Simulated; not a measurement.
# C5H8O2 (acetylacetone (keto form)): BHLYP/6-31G(d) (spherical functions)

Aim: the energy change on altering one bond length of C5H8O2 (acetylacetone (keto form)) at BHLYP/6-31G* (spherical functions), from 2 runs. 

The results are computed with an electronic-structure code.

34 further runs of the same task are left out: 34 set aside as unsound or not needed. Runs told in other sessions of the task aren't counted.

### 1 The molecule

The species is C5H8O2 (15 atoms), meant as a singlet with charge 0. SMILES: `CC(=O)CC(C)=O`. The shape is that of a PBE0-D4/def2-TZVP optimisation. This is one conformer, not always the lowest.

Bond lengths: C1–C2 1.498 Å, C2–O3 1.205 Å, C2–C4 1.523 Å, C4–C5 1.523 Å, C5–C6 1.498 Å, C5–O7 1.205 Å, C1–H8 1.094 Å, C1–H9 1.088 Å, C1–H10 1.094 Å, C4–H11 1.090 Å, C4–H12 1.090 Å, C6–H13 1.094 Å, C6–H14 1.094 Å, C6–H15 1.088 Å. Some angles: C1–C2–O3 123.4°, C1–C2–C4 115.8°, O3–C2–C4 120.8°, C2–C4–C5 107.1°, C4–C5–C6 115.8°, C4–C5–O7 120.7°, C6–C5–O7 123.4°, C2–C1–H8 109.3°, C2–C1–H9 110.4°, C2–C1–H10 109.8°.

### 2 The energy at BHLYP/6-31G(d) (spherical functions)

Contents of molecule.yaml:

```yaml
crystal:
  periodic: [false, false, false]
  atoms:
    - {symbol: C, position_ang: [-0.101350, -2.176260, 0.459350]}
    - {symbol: C, position_ang: [-0.292840, -1.066230, -0.528460]}
    - {symbol: O, position_ang: [-1.249500, -0.984600, -1.256160]}
    - {symbol: C, position_ang: [0.782500, 0.012620, -0.531700]}
    - {symbol: C, position_ang: [0.360910, 1.067960, 0.482600]}
    - {symbol: C, position_ang: [-0.513090, 2.165850, -0.042170]}
    - {symbol: O, position_ang: [0.689740, 0.977840, 1.638090]}
    - {symbol: H, position_ang: [0.759330, -2.781860, 0.159210]}
    - {symbol: H, position_ang: [-0.990850, -2.801430, 0.505780]}
    - {symbol: H, position_ang: [0.134290, -1.760140, 1.442950]}
    - {symbol: H, position_ang: [0.837130, 0.435500, -1.534790]}
    - {symbol: H, position_ang: [1.744330, -0.394160, -0.219670]}
    - {symbol: H, position_ang: [-1.331490, 1.739380, -0.629090]}
    - {symbol: H, position_ang: [0.068180, 2.795240, -0.723080]}
    - {symbol: H, position_ang: [-0.897290, 2.770290, 0.777130]}
basis:
  gaussian:
    orbitals: 6-31G_st_-spherical.json
output:
  orbitals: {seedname: orbitals}
hamiltonian:
  xc: {name: BHLYP}
accuracy: high
```

The basis set 6-31G* is read from a file made from the Basis Set Exchange's data (not shown).

Command:

```console
$ dft run molecule.yaml --threads 1 --pin off --max-ram 3480MiB --events-out events.jsonl --progress --plain --runs-dir runs
```

Log:

```text
Warning: RAYON_NUM_THREADS=1 ignored (pool sized by the plan → 1); use --threads N
Functional definition: BHLYP
  name "BHLYP"
  parameter a = 0.5
  exchange = (1 - a)*b88_x + a*exact_x
  correlation = lyp_c
2834 factors; integrals over basis functions are off by at most 4.3e-9 eV
mean field evaluation 1: about -9395.9527 eV, gradient 6.0e1 eV
mean field evaluation 2: about -9394.3060 eV, gradient 7.1e1 eV
mean field evaluation 4: about -9403.0195 eV, gradient 2.2e0 eV
mean field evaluation 8: about -9403.9280 eV, gradient 2.5e-1 eV
mean field evaluation 16: about -9403.9284 eV, gradient 2.3e-4 eV
mean field -9403.92841932 eV, -345.5879951985 hartree, gradient 1.7e-8 eV, S^2 0.000000; 0 other end points of the search recorded, 0 dependent functions left out
reference -9403.92844434 eV, -345.5879961178 hartree; 27, 27 occupied and 87, 87 virtual orbitals, 2834 factors
Total energy: -9403.92844434 eV, -345.5879961178 hartree
```

Wall time 21 s (1 thread of Arm Neoverse V1, shared host); peak memory 0.5 GiB.

### 3 The distorted shape at the same level

Contents of job.yaml:

```yaml
crystal:
  periodic: [false, false, false]
  atoms:
    - {symbol: C, position_ang: [-0.389890, -2.054230, 0.365744]}
    - {symbol: C, position_ang: [-0.581380, -0.944200, -0.622066]}
    - {symbol: O, position_ang: [-1.538040, -0.862570, -1.349766]}
    - {symbol: C, position_ang: [0.493960, 0.134650, -0.625306]}
    - {symbol: C, position_ang: [0.072370, 1.189990, 0.388994]}
    - {symbol: C, position_ang: [-0.801630, 2.287880, -0.135776]}
    - {symbol: O, position_ang: [0.401200, 1.099870, 1.544484]}
    - {symbol: H, position_ang: [0.470790, -2.659830, 0.065604]}
    - {symbol: H, position_ang: [-1.279390, -2.679400, 0.412174]}
    - {symbol: H, position_ang: [-0.154250, -1.638110, 1.349344]}
    - {symbol: H, position_ang: [0.548590, 0.557530, -1.628396]}
    - {symbol: H, position_ang: [1.744330, -0.394160, -0.219670]}
    - {symbol: H, position_ang: [-1.620030, 1.861410, -0.722696]}
    - {symbol: H, position_ang: [-0.220360, 2.917270, -0.816686]}
    - {symbol: H, position_ang: [-1.185830, 2.892320, 0.683524]}
basis:
  gaussian:
    orbitals: 6-31G_st_-spherical.json
hamiltonian:
  xc: {name: BHLYP}
accuracy: high
output:
  orbitals: {seedname: orbitals}
```

The basis set 6-31G* is read from a file made from the Basis Set Exchange's data (not shown).

Command:

```console
$ dft run job.yaml --threads 1 --pin off --max-ram 3480MiB --events-out events.jsonl --progress --plain --runs-dir runs
```

Log:

```text
Warning: RAYON_NUM_THREADS=1 ignored (pool sized by the plan → 1); use --threads N
[... 5 set-up lines as earlier in the session ...]
2841 factors; integrals over basis functions are off by at most 4.7e-9 eV
mean field evaluation 1: about -9395.5364 eV, gradient 6.0e1 eV
mean field evaluation 2: about -9393.7277 eV, gradient 7.2e1 eV
mean field evaluation 4: about -9402.7308 eV, gradient 2.4e0 eV
mean field evaluation 8: about -9402.8162 eV, gradient 1.8e-1 eV
mean field evaluation 16: about -9402.8163 eV, gradient 6.8e-5 eV
mean field -9402.81631052 eV, -345.5471259539 hartree, gradient 3.5e-8 eV, S^2 0.000000; 0 other end points of the search recorded, 0 dependent functions left out
reference -9402.81633615 eV, -345.5471268957 hartree; 27, 27 occupied and 87, 87 virtual orbitals, 2841 factors
Total energy: -9402.81633615 eV, -345.5471268957 hartree
```

Wall time 19 s (1 thread of Arm Neoverse V1, shared host); peak memory 0.5 GiB.

### 4 What came out

At BHLYP/6-31G* (spherical functions):

```
                                                          quantity          value
                                         first shape: total energy  -345.58800 Eh
                                          first shape: HOMO energy       -8.67 eV
                                          first shape: LUMO energy        0.28 eV
                                        first shape: HOMO–LUMO gap        8.95 eV
                                     distorted shape: total energy  -345.54713 Eh
                                      distorted shape: HOMO energy       -8.71 eV
                                      distorted shape: LUMO energy        0.05 eV
                                    distorted shape: HOMO–LUMO gap        8.76 eV
energy change with the C4–H12 bond stretched from 1.090 to 1.417 Å       1.112 eV
```

In words: With the C4–H12 bond stretched from 1.090 to 1.417 Å the energy rises by 1.11 eV (107 kJ/mol). The first shape isn't relaxed at this level, so the change isn't measured from a minimum.
